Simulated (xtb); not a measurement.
**GFN1-xTB run of C5H5AlF3P (SMILES [F][Al]([F])([F])<-[p]1ccccc1)**

We compute a structure relaxation of C5H5AlF3P. 

The calculation is run with xtb 6.7.1.

2 further runs of the same task are left out: 2 set aside as unsound or not needed.

## (1) The molecule

The species is C5H5AlF3P (15 atoms), meant as a singlet with charge 0. SMILES: `[F][Al]([F])([F])<-[p]1ccccc1`. All atoms were displaced at random from a relaxed shape. The run starts from this shape.

Bond lengths: Al1–P2 2.488 Å, P2–C3 1.687 Å, C3–C4 1.484 Å, C4–C5 1.305 Å, C5–C6 1.479 Å, P2–C7 1.688 Å, C6–C7 1.344 Å, Al1–F13 1.603 Å, Al1–F14 1.609 Å, Al1–F15 1.780 Å, C3–H8 1.065 Å, C4–H9 1.012 Å, C5–H10 1.048 Å, C6–H11 1.130 Å, C7–H12 1.072 Å. Some angles: Al1–P2–C3 125.5°, Al1–P2–C7 122.0°, C3–P2–C7 110.8°, P2–Al1–F13 102.3°, P2–Al1–F14 102.8°, P2–Al1–F15 99.0°, F13–Al1–F14 119.2°, F13–Al1–F15 115.4°, F14–Al1–F15 114.0°, P2–C3–C4 115.3°.

## (2) A geometry optimisation at GFN1-xTB

The input, input.inp:

```
$opt
   hessian=old
$end
```

The input, struc.tmol:

```
$coord
      1.697314210616      2.688437768460     -4.998930311995  al
      0.405988760615      0.821766302555     -0.881878490579  p
     -2.463333592495      1.128317674492      0.473735442182  c
     -2.904924793297     -0.487662723721      2.722188277046  c
     -1.294273422756     -2.011953610367      3.803149414854  c
      1.204435842791     -2.536541582563      2.667329527648  c
      2.066339928233     -1.522930283836      0.503649806735  c
     -3.848181588404      2.409967726735     -0.228033251459  h
     -4.554825775447     -0.189312763165      3.640727454443  h
     -1.665906962425     -3.272722188933      5.284241162291  h
      2.456984112716     -4.060208859587      3.486752569808  h
      3.922599003192     -2.046686776537     -0.115329985386  h
      4.716340667319      2.760568614637     -4.753946217199  f
      0.152217439339      5.305576170238     -5.063917993421  f
      0.473263010651      0.325921064714     -7.055821609605  f
$end
```

Run with:

```bash
$ xtb struc.tmol --opt normal -I input.inp --gfn 1 > struc.out 2> xtb.err
```

What it wrote:

```text
* xtb version 6.7.1
[...]
          :  # basis functions                  62          :
[...]
          :  # electrons                        54          :
[...]
          :  Hamiltonian                  GFN1-xTB          :
[...]
          :  net charge                          0          :
          :  unpaired electrons                  0          :
[...]
   *** convergence criteria satisfied after 12 iterations ***
[...]
   *** GEOMETRY OPTIMIZATION CONVERGED AFTER 8 ITERATIONS ***
[...]
   *** convergence criteria satisfied after 3 iterations ***
[...]
         ::                     SUMMARY                     ::
         :::::::::::::::::::::::::::::::::::::::::::::::::::::
         :: total energy             -32.789527434328 Eh    ::
         :: gradient norm              0.000716282714 Eh/a0 ::
         :: HOMO-LUMO gap              3.445963973250 eV    ::
         ::.................................................::
         :: SCC energy               -33.069232663456 Eh    ::
         :: -> electrostatic           0.090168503553 Eh    ::
         :: repulsion energy           0.287157198388 Eh    ::
         :: dispersion energy         -0.007451969259 Eh    ::
         :: halogen bond corr.         0.000000000000 Eh    ::
         :: add. restraining           0.000000000000 Eh    ::
         :: total charge               0.000000000000 e     ::
         :::::::::::::::::::::::::::::::::::::::::::::::::::::
[...]
        27        2.0000           -0.4693891             -12.7727 (HOMO)
        28                         -0.3427522              -9.3268 (LUMO)
[...]
     #   Z sym  total        # sym  WBO       # sym  WBO       # sym  WBO
 ---------------------------------------------------------------------------
     1  13 al   3.693 --    14 f    1.031    15 f    1.027    13 f    1.022
                             2 p    0.494
     2  15 p    3.616 --     7 c    1.387     3 c    1.385     1 al   0.494
                             5 c    0.137
     3   6 c    3.992 --     4 c    1.441     2 p    1.385     8 h    0.956
     4   6 c    3.990 --     3 c    1.441     5 c    1.427     9 h    0.967
     5   6 c    3.985 --     4 c    1.427     6 c    1.426    10 h    0.971
                             2 p    0.137
     6   6 c    3.990 --     7 c    1.443     5 c    1.426    11 h    0.967
     7   6 c    3.992 --     6 c    1.443     2 p    1.387    12 h    0.955
     8   1 h    0.997 --     3 c    0.956
     9   1 h    0.999 --     4 c    0.967
    10   1 h    1.001 --     5 c    0.971
[...]
          | TOTAL ENERGY              -32.789527434328 Eh   |
          | GRADIENT NORM               0.000716282714 Eh/α |
          | HOMO-LUMO GAP               3.445963973250 eV   |
           -------------------------------------------------
[...]
```

Standard error:

```text
normal termination of xtb
```

Wall time 0.29 s (1 thread of Intel Xeon at 2.70GHz, shared host).

Steps, from the record of the run:

```csv
step,energy from the first frame kept (eV)
0,0.0000
1,-0.8109
2,-1.0262
3,-1.0531
4,-1.0652
5,-1.0664
6,-1.0667
7,-1.0668
```

After the run. Bond lengths: Al1–P2 2.356 Å, P2–C3 1.722 Å, C3–C4 1.389 Å, C4–C5 1.389 Å, C5–C6 1.389 Å, P2–C7 1.722 Å, C6–C7 1.388 Å, Al1–F13 1.645 Å, Al1–F14 1.644 Å, Al1–F15 1.646 Å, C3–H8 1.087 Å, C4–H9 1.086 Å, C5–H10 1.085 Å, C6–H11 1.086 Å, C7–H12 1.087 Å. Some angles: Al1–P2–C3 130.8°, Al1–P2–C7 125.4°, C3–P2–C7 102.7°, P2–Al1–F13 100.3°, P2–Al1–F14 103.0°, P2–Al1–F15 103.1°, F13–Al1–F14 117.1°, F13–Al1–F15 114.9°, F14–Al1–F15 115.1°, P2–C3–C4 123.5°.

## (3) What came out

Level: GFN1-xTB.

```
               quantity          value
total energy at the end   -32.78953 Eh
          dipole moment         8.29 D
            HOMO energy      -12.77 eV
            LUMO energy       -9.33 eV
          HOMO–LUMO gap        3.45 eV
      dispersion energy  -19.57 kJ/mol
```

At the final geometry: Bond lengths: Al1–P2 2.356 Å, P2–C3 1.722 Å, C3–C4 1.389 Å, C4–C5 1.389 Å, C5–C6 1.389 Å, P2–C7 1.722 Å, C6–C7 1.388 Å, Al1–F13 1.645 Å, Al1–F14 1.644 Å, Al1–F15 1.646 Å, C3–H8 1.087 Å, C4–H9 1.086 Å, C5–H10 1.085 Å, C6–H11 1.086 Å, C7–H12 1.087 Å. Some angles: Al1–P2–C3 130.8°, Al1–P2–C7 125.4°, C3–P2–C7 102.7°, P2–Al1–F13 100.3°, P2–Al1–F14 103.0°, P2–Al1–F15 103.1°, F13–Al1–F14 117.1°, F13–Al1–F15 114.9°, F14–Al1–F15 115.1°, P2–C3–C4 123.5°. The optimisation took 8 steps and changed the energy by -1.067 eV.
